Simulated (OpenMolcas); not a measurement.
# CH5FGeO (SMILES [CH3][GeH]([OH])[F]): a chain of runs

Wanted: a single-point energy (HF/ANO-R0), then the energy (CASSCF(2,2)/ANO-R1), then an energy scan (CASPT2(2,2)/ANO-R1), then an energy scan (SC-NEVPT2(2,2)/ANO-R1), then the energy along one coordinate (MC-PDFT[tPBE](2,2)/ANO-R1) of CH5FGeO. 

The calculation is run with OpenMolcas 26.06.

### Step 1. The system as given

CH5FGeO: 9 atoms, total charge 0, spin state singlet. SMILES: `[CH3][GeH]([OH])[F]`. The shape is that of a PBE0-D4/def2-TZVP optimisation. This is one conformer, not always the lowest.

Bond lengths: C1–Ge2 1.923 Å, Ge2–O3 1.766 Å, Ge2–F4 1.745 Å, C1–H5 1.090 Å, C1–H6 1.091 Å, C1–H7 1.090 Å, Ge2–H8 1.538 Å, O3–H9 0.960 Å. Some angles: C1–Ge2–O3 107.0°, C1–Ge2–F4 108.4°, O3–Ge2–F4 106.8°, C1–Ge2–H8 118.4°, O3–Ge2–H8 111.2°, F4–Ge2–H8 104.4°, Ge2–C1–H5 108.9°, Ge2–C1–H6 110.1°, Ge2–C1–H7 110.2°, Ge2–O3–H9 113.6°.

### Step 2. The energy at HF/ANO-R0 (sfX2C) (run 1)

geom.xyz reads:

```xyz
9

C     -0.669000     0.976900    -0.584200
Ge     0.088300    -0.643700     0.121500
O      1.270000    -0.170700     1.345500
F      0.974400    -1.438600    -1.153800
H      0.138900     1.624900    -0.924600
H     -1.237900     1.493500     0.189700
H     -1.327100     0.751300    -1.423500
H     -0.865500    -1.725100     0.656800
H      1.716500    -0.914700     1.755500
```

step1.inp reads:

```
>>> EXPORT MOLCAS_PRINT=2
&GATEWAY
COORD = geom.xyz
BASIS = ANO-R0
GROUP = NoSym
&SEWARD
&SCF
PRORBITALS = 0
&LOCALISATION
OCCUPIED
FREEZE
PIPEK-MEZEY
&LOCALISATION
FILEORB = $Project.LocOrb
VIRTUAL
PIPEK-MEZEY
```

Started as:

```bash
$ export MOLCAS_MEM=1860
$ pymolcas step1.inp > step1.log
```

Standard output:

```text
--- Start Module: gateway ---
[...]
--- Stop Module: gateway /rc=_RC_ALL_IS_WELL_ ---
[...]
      Basis functions           38
[...]
       Convergence after  12 Iterations
[...]
::    Total SCF energy                              -2311.7027339419
[...]
      Total spin, S                                     0.0000000000
[...]
      Total electronic charge=   60.000000
      Total            charge=   -0.000000
[...]
      Dipole Moment (debye):
      Origin of the operator (angstrom)=    0.2837   -0.5135    0.0145
                   X=  6.6540E-01               Y=  2.7441E-01               Z=  5.2938E-01           Total=  8.9348E-01
      Quadrupole Moment (debye*angstrom):
[...]
--- Start Module: localisation ---
[...]
--- Stop Module: localisation /rc=_RC_ALL_IS_WELL_ ---
--- Start Module: localisation ---
[...]
--- Stop Module: localisation /rc=_RC_ALL_IS_WELL_ ---
[...]
```

Wall time 3.3 s (1 thread of Intel Xeon 6975P-C (Granite Rapids), shared host); peak memory 0.41 GiB.

### Step 3. A single-point energy at CASSCF(2,2)/ANO-R1 (sfX2C, RICD fitting) (run 2)

geom.xyz is that of step 2.

step2.inp reads:

```
* CH5FGeO CASSCF

&GATEWAY
 Coord=geom.xyz
 Basis=ANO-R0
 Group=NoSym

&SEWARD

&RASSCF
 FileOrb=$CurrDir/step1.LocOrb
 Alter=2
 1 22 30
 1 31 33
 Spin=1
 Nactel=2 0 0
 Inactive=29
 Ras2=2
 OrbListing=Nothing
>>> COPY $Project.RunFile RUNFIL1
>>> COPY $Project.RasOrb INPORB

&GATEWAY
 Coord=geom.xyz
 Basis=ANO-R1
 Group=NoSym
 RICD

&SEWARD
>>> COPY $Project.RunFile RUNFIL2

&EXPBAS

&RASSCF
 FileOrb=$Project.ExpOrb
 Spin=1
 Nactel=2 0 0
 Inactive=29
 Ras2=2
 OrbListing=Nothing
```

Started as:

```bash
$ export MOLCAS_MEM=1860
$ pymolcas step2.inp > step2.log
```

Standard output:

```text
--- Start Module: gateway ---
[...]
--- Stop Module: gateway /rc=_RC_ALL_IS_WELL_ ---
[...]
      Basis functions           38
[...]
      Number of active orbitals                  2
[...]
      Spin quantum number                      0.0
[...]
      Active orbitals                            2
[...]
      Number of CSFs                             3
[...]
      Number of root(s) required                 1
[...]
      Convergence after 15 iterations
[...]
      printout of CI-coefficients larger than  0.05 for root  1
      energy=   -2311.719366
      conf/sym  11     Coeff  Weight
             1  20   0.99385 0.98774
             3  02  -0.11073 0.01226
      Natural orbitals and occupation numbers for root  1
      sym 1:   1.975479   0.024521
      ************************************************************************************************************************
      *                                                    Final results                                                     *
[...]
::    RASSCF root number  1 Total energy:  -2311.71936556
[...]
      Basis functions          106
[...]
--- Start Module: expbas ---
[...]
--- Stop Module: expbas /rc=_RC_ALL_IS_WELL_ ---
--- Start Module: rasscf ---
[...]
      Convergence after 17 iterations
[...]
      Natural orbitals and occupation numbers for root  1
      sym 1:   1.981431   0.018569
      ************************************************************************************************************************
      *                                                    Final results                                                     *
[...]
::    RASSCF root number  1 Total energy:  -2312.54734627
[...]
      Total electronic charge=   60.000000
      Total            charge=   -0.000000
[...]
      Dipole Moment (debye):
      Origin of the operator (angstrom)=    0.2837   -0.5135    0.0145
                   X= -1.9086E+00               Y=  2.4491E-01               Z=  1.0337E+00           Total=  2.1843E+00
      Quadrupole Moment (debye*angstrom):
[...]
--- Stop Module: rasscf /rc=_RC_ALL_IS_WELL_ ---
[...]
```

Run time: 14 s. Hardware: 1 thread of Intel Xeon 6975P-C (Granite Rapids), shared host; peak memory 0.41 GiB.

### Step 4. The energy along one coordinate at CASPT2(2,2)/ANO-R1 (sfX2C, RICD fitting, ipea shift 0.25 Eh, pt2 variant SS) (run 3)

step3.input reads:

```
>>> COPY $CurrDir/step2.RasOrb $Project.RasOrb
>>> ForEach K in (1, 2, 3, 4, 5, 6, 7, 8, 9)
&GATEWAY
COORD = $CurrDir/point$K.xyz
BASIS = ANO-R1
GROUP = NoSym
RICD
&SEWARD
&RASSCF
FILEORB = $Project.RasOrb
SPIN = 1
NACTEL = 2 0 0
INACTIVE = 29
RAS2 = 2
ORBLISTING = Nothing
&CASPT2
IMAGINARY = 0.2
FROZEN = 12
>>> EndDo
```

Started as:

```bash
$ export MOLCAS_MEM=1860
$ pymolcas step3.input > step3.log
```

Standard output:

```text
[...]
      Basis functions          106
[...]
      Number of active orbitals                  2
[...]
      Spin quantum number                      0.0
[...]
      Active orbitals                            2
[...]
      Number of CSFs                             3
[...]
      Number of root(s) required                 1
[...]
      Convergence after 12 iterations
[...]
      Natural orbitals and occupation numbers for root  1
      sym 1:   1.987417   0.012583
      ************************************************************************************************************************
      *                                                    Final results                                                     *
[...]
::    RASSCF root number  1 Total energy:  -2312.53470013
[...]
::    CASPT2 Root  1     Total energy:  -2313.52497993
[...]
      Convergence after 12 iterations
[...]
      Natural orbitals and occupation numbers for root  1
      sym 1:   1.981408   0.018592
      ************************************************************************************************************************
      *                                                    Final results                                                     *
[...]
      Convergence after 13 iterations
[...]
      Natural orbitals and occupation numbers for root  1
      sym 1:   1.802002   0.197998
      ************************************************************************************************************************
      *                                                    Final results                                                     *
[...]
      Convergence after 19 iterations
[...]
      Natural orbitals and occupation numbers for root  1
      sym 1:   1.617589   0.382411
      ************************************************************************************************************************
      *                                                    Final results                                                     *
[...]
      Convergence after 16 iterations
[...]
      Natural orbitals and occupation numbers for root  1
      sym 1:   1.368190   0.631810
      ************************************************************************************************************************
      *                                                    Final results                                                     *
[...]
::    RASSCF root number  1 Total energy:  -2312.38470203
[...]
::    CASPT2 Root  1     Total energy:  -2313.35078294
[...]
      Convergence after 16 iterations
[...]
::    RASSCF root number  1 Total energy:  -2312.37910237
[...]
::    CASPT2 Root  1     Total energy:  -2313.34230637
[...]
```

Run time: 1.7 min. Hardware: 1 thread of Intel Xeon 6975P-C (Granite Rapids), shared host; peak memory 0.16 GiB.

The scan, from its lowest point:

```
H9–O3 (Å)  energy (kJ/mol)
    0.864             34.1
    0.960              0.0
    1.056             18.3
    1.200             90.2
    1.392            206.6
    1.631            332.4
    1.919            431.7
    2.303            491.4
    2.879            513.7
```

### Step 5. An energy scan at SC-NEVPT2(2,2)/ANO-R1 (sfX2C, RICD fitting, pt2 variant SC-NEVPT2) (run 4)

step4.input reads:

```
* CH5FGeO NEVPT2
>>> EXPORT MOLCAS_PRINT=2
>>> COPY $CurrDir/step2.RasOrb $Project.RasOrb
>>> ForEach K in (1, 2, 3, 4, 5, 6, 7, 8, 9)

&GATEWAY
  Coord=$CurrDir/point$K.xyz
  Basis=ANO-R1
  Group=NoSym
  RICD

&SEWARD

&RASSCF
  FileOrb=$Project.RasOrb
  Spin=1
  Nactel=2 0 0
  Inactive=29
  Ras2=2
  OrbListing=Nothing

&CASPT2
  SC-NEVPT2
  Frozen=12
>>> EndDo
```

Started as:

```bash
$ export MOLCAS_MEM=1860
$ pymolcas step4.input > step4.log
```

Standard output:

```text
[...]
      Basis functions          106
[...]
      Number of active orbitals                  2
[...]
      Spin quantum number                      0.0
[...]
      Active orbitals                            2
[...]
      Number of CSFs                             3
[...]
      Number of root(s) required                 1
[...]
      Convergence after 12 iterations
[...]
      printout of CI-coefficients larger than  0.05 for root  1
      energy=   -2312.534700
      conf/sym  11     Coeff  Weight
             1  20   0.99685 0.99371
             3  02  -0.07932 0.00629
      Natural orbitals and occupation numbers for root  1
      sym 1:   1.987417   0.012583
      ************************************************************************************************************************
      *                                                    Final results                                                     *
[...]
::    RASSCF root number  1 Total energy:  -2312.53470013
[...]
      E2 (Variational):          -0.9897049664
[...]
::    SC-NEVPT2 Root  1     Total energy:  -2313.52433264
[...]
      Convergence after 12 iterations
[...]
      Natural orbitals and occupation numbers for root  1
      sym 1:   1.981408   0.018592
      ************************************************************************************************************************
      *                                                    Final results                                                     *
[...]
      Convergence after 13 iterations
[...]
      Natural orbitals and occupation numbers for root  1
      sym 1:   1.802002   0.197998
      ************************************************************************************************************************
      *                                                    Final results                                                     *
[...]
      Convergence after 19 iterations
[...]
      Natural orbitals and occupation numbers for root  1
      sym 1:   1.617589   0.382411
      ************************************************************************************************************************
      *                                                    Final results                                                     *
[...]
      Convergence after 16 iterations
[...]
::    RASSCF root number  1 Total energy:  -2312.38470203
[...]
::    SC-NEVPT2 Root  1     Total energy:  -2313.34677919
[...]
      Convergence after 16 iterations
[...]
::    RASSCF root number  1 Total energy:  -2312.37910237
[...]
      E2 (Variational):          -0.9593797927
[...]
      Reference weight:           0.83058
[...]
::    SC-NEVPT2 Root  1     Total energy:  -2313.33848217
[...]
```

Wall time 96 s (1 thread of Intel Xeon 6975P-C (Granite Rapids), shared host); peak memory 0.16 GiB.

The scan, from its lowest point:

```
H9–O3 (Å)  energy (kJ/mol)
    0.864             36.8
    0.960              0.0
    1.056             16.0
    1.200             86.0
    1.392            204.3
    1.631            336.3
    1.919            441.5
    2.303            503.0
    2.879            524.8
```

### Step 6. An energy scan at MC-PDFT[tPBE](2,2)/ANO-R1 (sfX2C, RICD fitting) (run 5)

step5.inp reads:

```
>>> COPY $CurrDir/step2.RasOrb $Project.RasOrb
>>> ForEach K in (1, 2, 3, 4, 5, 6, 7, 8, 9)
&GATEWAY
Coord = $CurrDir/point$K.xyz
Basis = ANO-R1
Group = NoSym
RICD
&SEWARD
&RASSCF
FileOrb = $Project.RasOrb
Spin = 1
Nactel = 2 0 0
Inactive = 29
Ras2 = 2
OrbListing = Nothing
&MCPDFT
KSDFT = T:PBE
>>> EndDo
```

Started as:

```bash
$ export MOLCAS_MEM=1860
$ pymolcas step5.inp > step5.log
```

Standard output:

```text
--- Start Module: gateway ---
[...]
      Basis functions          106
[...]
      Number of active orbitals                  2
[...]
      Spin quantum number                      0.0
[...]
      Active orbitals                            2
[...]
      Number of CSFs                             3
[...]
      Number of root(s) required                 1
[...]
      Convergence after 12 iterations
[...]
      printout of CI-coefficients larger than  0.05 for root  1
      energy=   -2312.534700
      conf/sym  11     Coeff  Weight
             1  20   0.99685 0.99371
             3  02  -0.07932 0.00629
      Natural orbitals and occupation numbers for root  1
      sym 1:   1.987417   0.012583
      ************************************************************************************************************************
      *                                                    Final results                                                     *
[...]
::    RASSCF root number  1 Total energy:  -2312.53470013
[...]
::    MCPDFT root number  1 Total energy:  -2314.73771622
[...]
      Convergence after 12 iterations
[...]
      Natural orbitals and occupation numbers for root  1
      sym 1:   1.981408   0.018592
      ************************************************************************************************************************
      *                                                    Final results                                                     *
[...]
      Convergence after 13 iterations
[...]
      Natural orbitals and occupation numbers for root  1
      sym 1:   1.802002   0.197998
      ************************************************************************************************************************
      *                                                    Final results                                                     *
[...]
      Convergence after 19 iterations
[...]
      Natural orbitals and occupation numbers for root  1
      sym 1:   1.617589   0.382411
      ************************************************************************************************************************
      *                                                    Final results                                                     *
[...]
      Convergence after 16 iterations
[...]
::    RASSCF root number  1 Total energy:  -2312.38470203
[...]
::    MCPDFT root number  1 Total energy:  -2314.55947331
[...]
      Convergence after 16 iterations
[...]
::    RASSCF root number  1 Total energy:  -2312.37910237
[...]
      Total electronic charge=   60.000000
      Total            charge=   -0.000000
[...]
::    MCPDFT root number  1 Total energy:  -2314.55008810
[...]
```

Wall time 99 s (1 thread of Intel Xeon 6975P-C (Granite Rapids), shared host); peak memory 0.16 GiB.

The scan, from its lowest point:

```
H9–O3 (Å)  energy (kJ/mol)
    0.864             36.3
    0.960              0.0
    1.056             15.3
    1.200             82.4
    1.392            195.7
    1.631            325.2
    1.919            435.1
    2.303            504.3
    2.879            528.9
```

### Step 7. Summary of results

| quantity | value |
| --- | --- |
| run 1, HF/ANO-R0: total energy | -2311.70273 Eh |
| run 1, HF/ANO-R0: dipole moment | 0.89 D |
| run 1, HF/ANO-R0: HOMO energy | -11.77 eV |
| run 1, HF/ANO-R0: LUMO energy | 4.50 eV |
| run 1, HF/ANO-R0: HOMO–LUMO gap | 16.27 eV |
| run 2, CASSCF(2,2)/ANO-R1: total energy | -2312.54735 Eh |
| run 2, CASSCF(2,2)/ANO-R1: dipole moment (CASSCF density) | 2.18 D |
| run 3, CASPT2(2,2)/ANO-R1: lowest energy of the scan | -2313.53796 Eh |
| run 4, SC-NEVPT2(2,2)/ANO-R1: lowest energy of the scan | -2313.53836 Eh |
| run 5, MC-PDFT[tPBE](2,2)/ANO-R1: lowest energy of the scan | -2314.75154 Eh |
